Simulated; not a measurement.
**CH4OSSi: molecular dynamics**

Purpose: to follow the molecule's vibrations and see whether its bonds hold. The start is relaxed first. Runs: 100 steps of 3 fs at constant energy, with velocities drawn for 50 K; 100 steps of 0.5 fs under a Langevin thermostat at 300 K; 100 steps of 0.25 fs at constant energy, with velocities drawn for 500 K. SMILES of the start: O=C([SiH3])S.

All numbers below are computed with an electronic-structure code (RKS B3LYP-D4/def2-SVP).

## (1) The system as given

Bond lengths: O1–C2 1.198 Å, C2–Si3 1.866 Å, C2–S4 1.752 Å, Si3–H5 1.487 Å, Si3–H6 1.502 Å, Si3–H7 1.552 Å, S4–H8 1.358 Å. Angles: O1–C2–Si3 120.7°, O1–C2–S4 122.1°, Si3–C2–S4 117.1°, C2–Si3–H5 112.9°, C2–Si3–H6 114.2°, C2–Si3–H7 110.9°, H5–Si3–H6 107.9°, H5–Si3–H7 105.6°, H6–Si3–H7 104.8°, C2–S4–H8 92.4°.

As a file:

```xyz
8

O    -1.1767   -0.4189    1.2982
C    -0.4439   -0.4801    0.3530
Si    0.4441    1.0411   -0.2638
S    -0.0737   -1.9981   -0.4401
H     0.1871    1.3193   -1.7016
H     0.1333    2.2903    0.5098
H     1.9814    0.8718   -0.1402
H    -0.9595   -2.6826    0.3290
```

## (2) Preparing the start

File input.yaml:

```yaml
crystal:
  periodic: [false, false, false]
  atoms:
    - { symbol: O, position_ang: [-1.1767, -0.4189, 1.2982] }
    - { symbol: C, position_ang: [-0.4439, -0.4801, 0.353] }
    - { symbol: Si, position_ang: [0.4441, 1.0411, -0.2638] }
    - { symbol: S, position_ang: [-0.0737, -1.9981, -0.4401] }
    - { symbol: H, position_ang: [0.1871, 1.3193, -1.7016] }
    - { symbol: H, position_ang: [0.1333, 2.2903, 0.5098] }
    - { symbol: H, position_ang: [1.9814, 0.8718, -0.1402] }
    - { symbol: H, position_ang: [-0.9595, -2.6826, 0.329] }
basis:
  gaussian: { orbitals: def2-SVP }
hamiltonian:
  xc: b3lyp
  dispersion: d4
relax:
  f_tol: 0.02
  max_steps: 40
scf:
  lower_state_search: "off"
```

Run with:

```
$ dft run input.yaml --threads 1 --pin off --max-ram 2048MiB --backend cpu --events-out ev --progress --plain --runs-dir out
```

Output (excerpt; [...] marks lines left out):

```text
Warning: RAYON_NUM_THREADS=1 ignored (pool sized by the plan → 1); use --threads N
[...]
Functional definition: B3LYP
[...]
877 factors; integrals over basis functions are off by at most 4.9e-4 eV
[...]
mean field -21854.31308546 eV, -803.1311925051 hartree, gradient 4.8e-6 eV, S^2 0.000000; 0 other end points of the search recorded, 0 dependent functions left out
[...]
reference -21854.31331393 eV, -803.1312009014 hartree; 24, 24 occupied and 60, 60 virtual orbitals, 877 factors
relax step   1: F+E_penalty+E_count = -21854.60610248 eV  Δ(F+E_penalty+E_count) = +0.000e0 eV  max|allowed force component| = 1.937e0 eV/Å  Δτ_max = 0.0000 Å  (15 SCF iters, accepted)
[...]
relax step   6: F+E_penalty+E_count = -21854.79183034 eV  Δ(F+E_penalty+E_count) = -3.219e-3 eV  max|allowed force component| = 3.779e-2 eV/Å  Δτ_max = 0.0132 Å  (21 SCF iters, accepted)
[...]
relax step   7: F+E_penalty+E_count = -21854.79188565 eV  Δ(F+E_penalty+E_count) = -5.531e-5 eV  max|allowed force component| = 1.637e-2 eV/Å  Δτ_max = 0.0042 Å  (14 SCF iters, accepted)
Total energy: -21854.79211218 eV, -803.1487964123 hartree
Atom 0 at    -1.227801    -0.373297     1.320180 Å, force    -0.012670     0.000750     0.016372 eV/Å
Atom 1 at    -0.450272    -0.442507     0.403948 Å, force     0.007845     0.003764    -0.012614 eV/Å
Atom 2 at     0.517466     1.099396    -0.278583 Å, force    -0.000018    -0.003249     0.000681 eV/Å
Atom 3 at    -0.082588    -1.997248    -0.459713 Å, force    -0.003212    -0.010274     0.003187 eV/Å
Atom 4 at     0.166475     1.287179    -1.714039 Å, force     0.000494     0.000759     0.000188 eV/Å
Atom 5 at     0.111927     2.275624     0.531976 Å, force     0.001590     0.000409    -0.000839 eV/Å
Atom 6 at     1.979053     0.838507    -0.157304 Å, force     0.000097     0.002197    -0.000821 eV/Å
Atom 7 at    -0.922160    -2.744854     0.297835 Å, force     0.005873     0.005644    -0.006154 eV/Å
Dipole moment:     0.169423     0.027418    -0.187812 e Å
Checks for a lower state left out: stability, starts, cluster_reference, orbital_swaps, neighbouring_geometries, increment
```

Wall time 33 s (1 thread of an Arm CPU, shared host); peak memory 0.16 GiB.

Relaxation path:

| step | energy from step 1 (eV) | largest force component (eV/Å) |
| --- | --- | --- |
| 1 | 0.0000 | 1.9373 |
| 2 | -0.1133 | 1.5223 |
| 3 | -0.1181 | 1.6182 |
| 4 | -0.1825 | 0.2902 |
| 5x | -0.1820 | 0.4186 |
| 6 | -0.1857 | 0.0378 |
| 7 | -0.1858 | 0.0164 |

Step 1 is the start. 1 step was tried and not accepted (marked x).

After: Bond lengths: O1–C2 1.204 Å, C2–Si3 1.944 Å, C2–S4 1.816 Å, Si3–H5 1.490 Å, Si3–H6 1.485 Å, Si3–H7 1.490 Å, S4–H8 1.356 Å. Angles: O1–C2–Si3 122.9°, O1–C2–S4 122.8°, Si3–C2–S4 114.3°, C2–Si3–H5 108.7°, C2–Si3–H6 107.5°, C2–Si3–H7 108.7°, H5–Si3–H6 111.2°, H5–Si3–H7 109.4°, H6–Si3–H7 111.2°, C2–S4–H8 94.6°.

## (3) Run 1

100 steps of 3 fs at constant energy, with velocities drawn for 50 K, from the relaxed start.

File input.yaml:

```yaml
crystal:
  periodic: [false, false, false]
  atoms:
    - { symbol: O, position_ang: [-1.227801, -0.373297, 1.32018] }
    - { symbol: C, position_ang: [-0.450272, -0.442507, 0.403948] }
    - { symbol: Si, position_ang: [0.517466, 1.099396, -0.278583] }
    - { symbol: S, position_ang: [-0.082588, -1.997248, -0.459713] }
    - { symbol: H, position_ang: [0.166475, 1.287179, -1.714039] }
    - { symbol: H, position_ang: [0.111927, 2.275624, 0.531976] }
    - { symbol: H, position_ang: [1.979053, 0.838507, -0.157304] }
    - { symbol: H, position_ang: [-0.92216, -2.744854, 0.297835] }
basis:
  gaussian: { orbitals: def2-SVP }
hamiltonian:
  xc: b3lyp
  dispersion: d4
md:
  timestep: 3.0
  n_steps: 100
  ensemble: nve
  temperature: 50.0
  initial_velocities: maxwell_boltzmann
  seed: 14542
scf:
  lower_state_search: "off"
```

Run with:

```
$ dft run input.yaml --threads 1 --pin off --max-ram 2048MiB --backend cpu --events-out ev --progress --plain --runs-dir out
```

Output (excerpt; [...] marks lines left out):

```text
Warning: RAYON_NUM_THREADS=1 ignored (pool sized by the plan → 1); use --threads N
[...]
[... 1 set-up line as earlier in the session ...]
[...]
876 factors; integrals over basis functions are off by at most 2.2e-4 eV
[...]
mean field -21854.50196402 eV, -803.1381336642 hartree, gradient 4.3e-6 eV, S^2 0.000000; 0 other end points of the search recorded, 0 dependent functions left out
[...]
reference -21854.50219046 eV, -803.1381419857 hartree; 24, 24 occupied and 60, 60 virtual orbitals, 876 factors
md step     0: t =     0.00 fs  T =    50.0 K  F+E_penalty+E_count = -21854.79188395 eV  E_kin = 0.038778 eV  conserved = -21854.75310595 eV  (15 SCF iters)
[...]
md step    12: t =    36.00 fs  T =    28.6 K  F+E_penalty+E_count = -21854.77331191 eV  E_kin = 0.022204 eV  conserved = -21854.75110764 eV  (21 SCF iters, 5 dispersion substeps)
[...]
md step    24: t =    72.00 fs  T =    46.8 K  F+E_penalty+E_count = -21854.78771423 eV  E_kin = 0.036300 eV  conserved = -21854.75141389 eV  (21 SCF iters, 5 dispersion substeps)
[...]
md step    36: t =   108.00 fs  T =    59.8 K  F+E_penalty+E_count = -21854.79717089 eV  E_kin = 0.046410 eV  conserved = -21854.75076043 eV  (20 SCF iters, 5 dispersion substeps)
[...]
md step    48: t =   144.00 fs  T =    72.2 K  F+E_penalty+E_count = -21854.80856315 eV  E_kin = 0.055980 eV  conserved = -21854.75258302 eV  (20 SCF iters, 5 dispersion substeps)
md step    49: t =   147.00 fs  T =    73.6 K  F+E_penalty+E_count = -21854.80747148 eV  E_kin = 0.057094 eV  conserved = -21854.75037744 eV  (20 SCF iters, 5 dispersion substeps)
```

## (4) More of the same log: dynamics from the start

The log, continued (excerpt; [...] marks lines left out):

```text
md step    50: t =   150.00 fs  T =    75.4 K  F+E_penalty+E_count = -21854.81035714 eV  E_kin = 0.058454 eV  conserved = -21854.75190340 eV  (20 SCF iters, 5 dispersion substeps)
[...]
md step    62: t =   186.00 fs  T =    74.7 K  F+E_penalty+E_count = -21854.80946632 eV  E_kin = 0.057912 eV  conserved = -21854.75155409 eV  (20 SCF iters, 5 dispersion substeps)
[...]
md step    74: t =   222.00 fs  T =    46.5 K  F+E_penalty+E_count = -21854.78790194 eV  E_kin = 0.036076 eV  conserved = -21854.75182561 eV  (20 SCF iters, 5 dispersion substeps)
[...]
md step    86: t =   258.00 fs  T =    40.7 K  F+E_penalty+E_count = -21854.78206915 eV  E_kin = 0.031542 eV  conserved = -21854.75052740 eV  (21 SCF iters, 5 dispersion substeps)
[...]
Total energy: -21854.77310192 eV, -803.1480977984 hartree
Atom 0 at    -0.990099    -0.415992     1.454218 Å, force    -0.389038     0.002915     0.575753 eV/Å
Atom 1 at    -0.381515    -0.460236     0.424455 Å, force     0.341369    -0.086582    -0.336190 eV/Å
Atom 2 at     0.505868     1.125247    -0.274375 Å, force    -0.155791    -0.143654    -0.044902 eV/Å
Atom 3 at    -0.211076    -1.992785    -0.539529 Å, force     0.085139     0.074209    -0.170340 eV/Å
Atom 4 at     1.983892     0.899566    -0.271922 Å, force    -0.104343     0.075930     0.019623 eV/Å
Atom 5 at     0.023946     1.321937    -1.676891 Å, force     0.090318     0.100655     0.103423 eV/Å
Atom 6 at     0.079894     2.223203     0.648158 Å, force     0.145408    -0.071127    -0.204510 eV/Å
Atom 7 at    -0.934755    -2.761551     0.308679 Å, force    -0.013063     0.047654     0.057144 eV/Å
Dipole moment:     0.149691     0.062976    -0.198751 e Å
Checks for a lower state left out: stability, starts, cluster_reference, orbital_swaps, neighbouring_geometries, increment
```

Run time: 6.3 min. Hardware: 1 thread of an Arm CPU, shared host; peak memory 0.15 GiB.

## (5) What the atoms did

One step in 8; energies are changes from step 0:

| time (fs) | T (K) | potential energy change (meV/atom) | total energy change (meV/atom) |
| --- | --- | --- | --- |
| 0.0 | 50 | 0.0 | 0.00 |
| 24.0 | 22 | 3.1 | 0.40 |
| 48.0 | 17 | 3.4 | 0.26 |
| 72.0 | 47 | 0.5 | 0.21 |
| 96.0 | 58 | -0.6 | 0.18 |
| 120.0 | 44 | 1.0 | 0.46 |
| 144.0 | 72 | -2.1 | 0.07 |
| 168.0 | 81 | -2.7 | 0.29 |
| 192.0 | 58 | -0.4 | 0.31 |
| 216.0 | 43 | 0.9 | 0.24 |
| 240.0 | 41 | 1.0 | 0.12 |
| 264.0 | 30 | 2.4 | 0.43 |
| 288.0 | 29 | 2.2 | 0.19 |
| 300.0 | 28 | 2.4 | 0.23 |

time (fs), T (K) and a bar:
```
      0.0         50 ################
     12.0         26 ###
     27.0         19 
     39.0         26 ####
     51.0         23 ##
     66.0         26 ####
     78.0         45 #############
     90.0         60 #####################
    105.0         53 #################
    117.0         53 ##################
    129.0         68 #########################
    144.0         72 ###########################
    156.0         62 ######################
    171.0         78 ##############################
    183.0         75 #############################
    195.0         55 ##################
    210.0         41 ###########
    222.0         47 ##############
    234.0         31 ######
    249.0         23 ##
    261.0         42 ############
    273.0         38 ##########
    288.0         29 #####
    300.0         28 #####
```

## (6) Frames from the trajectory

Extended XYZ, with forces in eV/Å:

```xyz
8
time_fs=36.0 T=29 dE=0.0186
O    -1.245   -0.386    1.361    0.173   -0.011   -0.133
C    -0.475   -0.431    0.436   -0.060   -0.087   -0.138
Si    0.519    1.060   -0.295    0.264    0.298    0.173
S    -0.072   -1.956   -0.475    0.038    0.066   -0.013
H     0.316    1.130   -1.772   -0.029   -0.041    0.067
H     0.060    2.310    0.376    0.021   -0.063   -0.058
H     1.974    0.806   -0.011   -0.230    0.057   -0.047
H    -0.836   -2.751    0.293   -0.177   -0.217    0.149
8
time_fs=75.0 T=49 dE=0.0021
O    -1.215   -0.396    1.358    0.420    0.138   -0.412
C    -0.455   -0.431    0.416   -0.378   -0.243    0.316
Si    0.522    1.087   -0.287   -0.101    0.012    0.089
S    -0.094   -1.976   -0.476   -0.200   -0.147    0.221
H     0.513    1.006   -1.773   -0.015    0.038   -0.024
H    -0.141    2.315    0.220    0.020    0.043   -0.045
H     1.921    0.984    0.200    0.079    0.027    0.051
H    -0.868   -2.744    0.349    0.174    0.132   -0.196
8
time_fs=114.0 T=57 dE=-0.0026
O    -1.137   -0.357    1.347    0.184   -0.073   -0.319
C    -0.430   -0.442    0.369   -0.207   -0.257    0.419
Si    0.508    1.124   -0.262   -0.267   -0.231   -0.165
S    -0.126   -2.028   -0.483    0.155    0.426   -0.175
H     0.873    0.971   -1.694    0.023    0.066   -0.065
H    -0.429    2.242   -0.015    0.013    0.150   -0.073
H     1.719    1.244    0.566    0.272    0.073    0.175
H    -0.878   -2.747    0.367   -0.172   -0.154    0.202
8
time_fs=150.0 T=75 dE=-0.0185
O    -1.095   -0.376    1.365    0.188    0.049   -0.278
C    -0.400   -0.459    0.377   -0.271   -0.062    0.479
Si    0.505    1.134   -0.265    0.057   -0.133    0.135
S    -0.153   -2.024   -0.492    0.104    0.055   -0.123
H     1.298    0.849   -1.499   -0.063    0.079    0.057
H    -0.576    2.133   -0.500    0.114   -0.010   -0.048
H     1.399    1.573    0.858   -0.132   -0.044   -0.213
H    -0.919   -2.753    0.358    0.003    0.065   -0.009
8
time_fs=186.0 T=75 dE=-0.0176
O    -1.087   -0.392    1.424    0.247   -0.075   -0.317
C    -0.384   -0.465    0.442   -0.386    0.091    0.294
Si    0.502    1.103   -0.284   -0.002   -0.087    0.165
S    -0.157   -1.983   -0.518   -0.111   -0.174    0.106
H     1.615    0.663   -1.165    0.036    0.062   -0.084
H    -0.520    1.878   -1.043    0.042   -0.028    0.002
H     1.005    1.894    0.873   -0.007   -0.019   -0.071
H    -1.017   -2.757    0.211    0.181    0.230   -0.096
8
time_fs=225.0 T=38 dE=0.0116
O    -1.076   -0.432    1.469   -0.082    0.067    0.213
C    -0.394   -0.457    0.481   -0.048    0.051   -0.184
Si    0.506    1.077   -0.303   -0.097   -0.297    0.038
S    -0.164   -1.937   -0.532    0.275   -0.073   -0.299
H     1.808    0.574   -0.807    0.127    0.097   -0.071
H    -0.338    1.543   -1.431   -0.019    0.084   -0.045
H     0.658    2.110    0.736    0.054    0.186    0.128
H    -0.979   -2.742    0.170   -0.209   -0.116    0.220
8
time_fs=264.0 T=30 dE=0.0190
O    -1.036   -0.431    1.475   -0.368    0.059    0.549
C    -0.403   -0.455    0.461    0.355   -0.035   -0.446
Si    0.509    1.096   -0.294   -0.098   -0.569   -0.129
S    -0.184   -1.955   -0.540   -0.098   -0.273    0.015
H     1.925    0.696   -0.522    0.039    0.118    0.004
H    -0.149    1.373   -1.596    0.011    0.140   -0.052
H     0.361    2.191    0.671    0.021    0.302    0.161
H    -0.935   -2.786    0.245    0.137    0.258   -0.103
8
time_fs=300.0 T=28 dE=0.0190
O    -0.990   -0.416    1.454   -0.389    0.003    0.576
C    -0.382   -0.460    0.424    0.341   -0.087   -0.336
Si    0.506    1.125   -0.274   -0.156   -0.144   -0.045
S    -0.211   -1.993   -0.539    0.085    0.074   -0.170
H     1.984    0.900   -0.272   -0.104    0.076    0.020
H     0.024    1.322   -1.677    0.090    0.101    0.103
H     0.080    2.223    0.648    0.145   -0.071   -0.204
H    -0.935   -2.762    0.309   -0.013    0.048    0.057
```

Reading of run 1. The temperature starts at 50 K and averages 48 K in the second half, where it ranges from 22 to 81 K. The total energy strays from its start by at most 0.46 meV/atom, 10 % of the mean kinetic energy, which is poor: the step of 3 fs is too long for the fastest motion. The bonds all hold.

## (7) Run 2

100 steps of 0.5 fs under a Langevin thermostat at 300 K, from the relaxed start.

input.yaml, as its differences from that of step 3:

```diff
@@ -17,8 +17,9 @@
 md:
-  timestep: 3.0
+  timestep: 0.5
   n_steps: 100
-  ensemble: nve
-  temperature: 50.0
+  ensemble: nvt_langevin
+  temperature: 300.0
   initial_velocities: maxwell_boltzmann
-  seed: 14542
+  seed: 364678
+  friction: 0.05
 scf:
```

Run with:

```
$ dft run input.yaml --threads 1 --pin off --max-ram 2048MiB --backend cpu --events-out ev --progress --plain --runs-dir out
```

Output (excerpt; [...] marks lines left out):

```text
Warning: RAYON_NUM_THREADS=1 ignored (pool sized by the plan → 1); use --threads N
[...]
[... 1 set-up line as earlier in the session ...]
[...]
876 factors; integrals over basis functions are off by at most 2.2e-4 eV
[...]
mean field -21854.50196402 eV, -803.1381336642 hartree, gradient 4.3e-6 eV, S^2 0.000000; 0 other end points of the search recorded, 0 dependent functions left out
[...]
reference -21854.50219046 eV, -803.1381419857 hartree; 24, 24 occupied and 60, 60 virtual orbitals, 876 factors
md step     0: t =     0.00 fs  T =   262.5 K  F+E_penalty+E_count = -21854.79188395 eV  E_kin = 0.271446 eV  (15 SCF iters)
[...]
md step    12: t =     6.00 fs  T =   170.7 K  F+E_penalty+E_count = -21854.68115766 eV  E_kin = 0.176517 eV  (21 SCF iters, 3 dispersion substeps)
[...]
md step    24: t =    12.00 fs  T =   297.1 K  F+E_penalty+E_count = -21854.65249944 eV  E_kin = 0.307206 eV  (21 SCF iters, 3 dispersion substeps)
[...]
md step    36: t =    18.00 fs  T =   391.9 K  F+E_penalty+E_count = -21854.57401745 eV  E_kin = 0.405283 eV  (21 SCF iters, 3 dispersion substeps)
[...]
md step    48: t =    24.00 fs  T =   265.2 K  F+E_penalty+E_count = -21854.53749738 eV  E_kin = 0.274261 eV  (21 SCF iters, 3 dispersion substeps)
md step    49: t =    24.50 fs  T =   245.3 K  F+E_penalty+E_count = -21854.53218852 eV  E_kin = 0.253657 eV  (22 SCF iters, 3 dispersion substeps)
```

## (8) The output, continued: dynamics from the start

Output, continued (excerpt; [...] marks lines left out):

```text
md step    50: t =    25.00 fs  T =   258.7 K  F+E_penalty+E_count = -21854.52536369 eV  E_kin = 0.267513 eV  (22 SCF iters, 3 dispersion substeps)
[...]
md step    62: t =    31.00 fs  T =   414.5 K  F+E_penalty+E_count = -21854.56599041 eV  E_kin = 0.428630 eV  (21 SCF iters, 3 dispersion substeps)
[...]
md step    74: t =    37.00 fs  T =   286.3 K  F+E_penalty+E_count = -21854.62753486 eV  E_kin = 0.296065 eV  (21 SCF iters, 3 dispersion substeps)
[...]
md step    86: t =    43.00 fs  T =   303.0 K  F+E_penalty+E_count = -21854.66981208 eV  E_kin = 0.313313 eV  (21 SCF iters, 3 dispersion substeps)
[...]
md step    98: t =    49.00 fs  T =   222.5 K  F+E_penalty+E_count = -21854.58109055 eV  E_kin = 0.230119 eV  (21 SCF iters, 3 dispersion substeps)
[...]
Total energy: -21854.57041965 eV, -803.1406493621 hartree
Atom 0 at    -1.294838    -0.412388     1.352672 Å, force     0.535187    -0.314929    -0.393844 eV/Å
Atom 1 at    -0.542387    -0.500961     0.414429 Å, force     0.060352     0.894818    -0.315071 eV/Å
Atom 2 at     0.343638     1.044597    -0.520546 Å, force    -0.936657     0.394489     1.684417 eV/Å
Atom 3 at    -0.105105    -2.010460    -0.492258 Å, force     0.206998     0.177562    -0.125248 eV/Å
Atom 4 at     0.309392     0.631541    -1.937298 Å, force    -0.061802     0.338874    -0.284568 eV/Å
Atom 5 at    -0.486213     2.283524     0.003858 Å, force     0.683661    -0.962050    -0.869803 eV/Å
Atom 6 at     1.755119     1.216525    -0.047038 Å, force    -0.139555    -0.105503    -0.105692 eV/Å
Atom 7 at    -0.672738    -2.885544     0.336129 Å, force    -0.348183    -0.423261     0.409809 eV/Å
Dipole moment:     0.205955     0.007754    -0.251599 e Å
Checks for a lower state left out: stability, starts, cluster_reference, orbital_swaps, neighbouring_geometries, increment
```

Run time: 6.2 min. Hardware: 1 thread of an Arm CPU, shared host; peak memory 0.17 GiB.

## (9) What the atoms did

One step in 4; energies are changes from step 0:

| time (fs) | T (K) | potential energy change (meV/atom) |
| --- | --- | --- |
| 0.0 | 262 | 0.0 |
| 2.0 | 235 | 4.6 |
| 4.0 | 217 | 11.3 |
| 6.0 | 171 | 13.8 |
| 8.0 | 217 | 19.1 |
| 10.0 | 242 | 22.2 |
| 12.0 | 297 | 17.4 |
| 14.0 | 358 | 21.3 |
| 16.0 | 367 | 30.7 |
| 18.0 | 392 | 27.2 |
| 20.0 | 341 | 22.2 |
| 22.0 | 249 | 28.5 |
| 24.0 | 265 | 31.8 |
| 26.0 | 250 | 34.6 |
| 28.0 | 278 | 33.0 |
| 30.0 | 386 | 29.2 |
| 32.0 | 323 | 29.3 |
| 34.0 | 254 | 30.1 |
| 36.0 | 267 | 23.6 |
| 38.0 | 281 | 18.8 |
| 40.0 | 267 | 17.2 |
| 42.0 | 267 | 16.7 |
| 44.0 | 371 | 13.9 |
| 46.0 | 267 | 17.0 |
| 48.0 | 212 | 24.3 |
| 50.0 | 169 | 27.7 |

time (fs), T (K) and a bar:
```
      0.0        262 ###########
      2.0        235 #######
      4.5        212 #####
      6.5        176 #
      8.5        244 ########
     11.0        258 ##########
     13.0        326 ##################
     15.0        306 ################
     17.5        344 ####################
     19.5        374 #######################
     21.5        271 ############
     24.0        265 ###########
     26.0        250 #########
     28.5        290 ##############
     30.5        434 ##############################
     32.5        294 ##############
     35.0        262 ##########
     37.0        286 #############
     39.0        277 ############
     41.5        244 ########
     43.5        320 #################
     45.5        289 ##############
     48.0        212 #####
     50.0        169
```

[end of part 1 of 2]
